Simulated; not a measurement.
**MnCo: a trial structure relaxed**

Where does MnCo go from the start given, litharge type (P4/nmm, No. 129)?

Computed with an electronic-structure code (DFT PBE, scalar-relativistic, plane waves, PAW, unless a step's input says otherwise).

**1. The starting structure**

The structure is tetragonal, space group P4/nmm (No. 129). The conventional cell has a = 3.350 Å, b = 3.350 Å, c = 4.232 Å, α = 90.00°, β = 90.00°, γ = 90.00°. Mn (site symmetry 4mm) has 4 Co at 1.95 Å as nearest neighbours. Co (site symmetry -4m2) is surrounded by 4 Mn at 1.95 Å.

Structure file:

```
Mn Co
1.0
     3.34952    0.00000    0.00000
     0.00000    3.34952    0.00000
     0.00000    0.00000    4.23241
Mn Co
2 2
Cartesian
  0.0000 1.6748 0.9950
  1.6748 0.0000 3.2374
  0.0000 0.0000 0.0000
  1.6748 1.6748 0.0000
```

**2. Quick check of gap, pressure and forces**

Input file input.yaml:

```yaml
crystal:
  lattice:
    - [3.3495195782, 0.0, 0.0]
    - [0.0, 3.3495195782, 0.0]
    - [0.0, 0.0, 4.2324092496]
  atoms:
    - { symbol: Mn, position: [0.0, 0.5, 0.2351], spin: 4.0 }
    - { symbol: Mn, position: [0.5, 0.0, 0.7649], spin: 4.0 }
    - { symbol: Co, position: [0.0, 0.0, 0.0], spin: 3.0 }
    - { symbol: Co, position: [0.5, 0.5, 0.0], spin: 3.0 }
basis:
  ecutwfc: 420
kpoints:
  mp_grid: { grid: [6, 6, 4] }
hamiltonian:
  xc: pbe
scf:
  occupations: { method: gaussian, width: 0.1 }
  lower_state_search: "off"
output:
  forces: true
  stress: true
  eigenvalues: true
  populations: true
magnetization:
  spin_polarized: true
```

Command:

```
$ dft run input.yaml --threads 1 --pin off --max-ram 2560MiB --backend cpu --events-out ev --progress --plain --runs-dir out
```

The log of the run, shortened:

```text
[...]
SCF converged after 17 iterations
Magnetization: 1.9233 μB (32.9617 up, 31.0383 down)
Absolute magnetization: 1.9654 μB (∫|ρ↑−ρ↓|, with the PAW one-centre terms)
Spin contamination: 0.0211 ħ² per cell (⟨S²⟩ above its minimum at these occupations)
Per-site moments (μB) at R_I (Å): [(0.591485461909992, 0.8035732703122591), (0.5914854619099921, 0.8035732703122591), (0.2620465001350287, 0.8035732703122591), (0.2620465001350288, 0.8035732703122591)]
Free energy (F): -18040.741831 eV
[...]
E sigma→0 (E₀):  -18040.728965 eV
Entropy (-TS):   -0.025733 eV (-6.433 meV/atom)
Fermi energy:    17.797183 eV
[...]
--- Forces (eV/Å), atoms counted from 1 ---
  atom   1  Mn     0.00000000     0.00000000    10.25036123
  atom   2  Mn     0.00000000     0.00000000   -10.25036123
  atom   3  Co     0.00000000     0.00000000     0.00000000
  atom   4  Co     0.00000000     0.00000000     0.00000000
[...]
--- Stress (GPa, compression-positive) ---
      102.210141       0.000000       0.000000
        0.000000     102.210141       0.000000
        0.000000       0.000000      50.470294
  P = ⅓ Tr σ = 84.9635 GPa (849.635 kbar)
--- Band table (eV; the first three rows and the last of 60) ---
[...]
--- Löwdin populations: 4 sites ---
  site symbol       q [e]    m [muB]
     0     Mn     14.9250     0.7105
     1     Mn     14.9250     0.7105
     2     Co     16.7654     0.2562
     3     Co     16.7654     0.2562
  spilling = 0.009674 (of n_electrons = 64.000000)
```

Wall time 11 s (1 thread of Intel Xeon Platinum 8488C (Sapphire Rapids), shared host); peak memory 0.43 GiB.

Per atom:

```csv
atom,moment in the atom's sphere (μB),Löwdin electrons
Mn1,0.59,14.93
Mn2,0.59,14.93
Co3,0.26,16.77
Co4,0.26,16.77
```

The Löwdin counts miss 0.62 of the 64 electrons, which the atomic orbitals do not span, so they are no charges.

The probe gives pressure 85.0 GPa, largest force 10.25 eV/Å, gap on this mesh none (metal). Stress or forces are large, so a loose relaxation on a coarse mesh comes first.

(Part 1 of 3 ends here.)
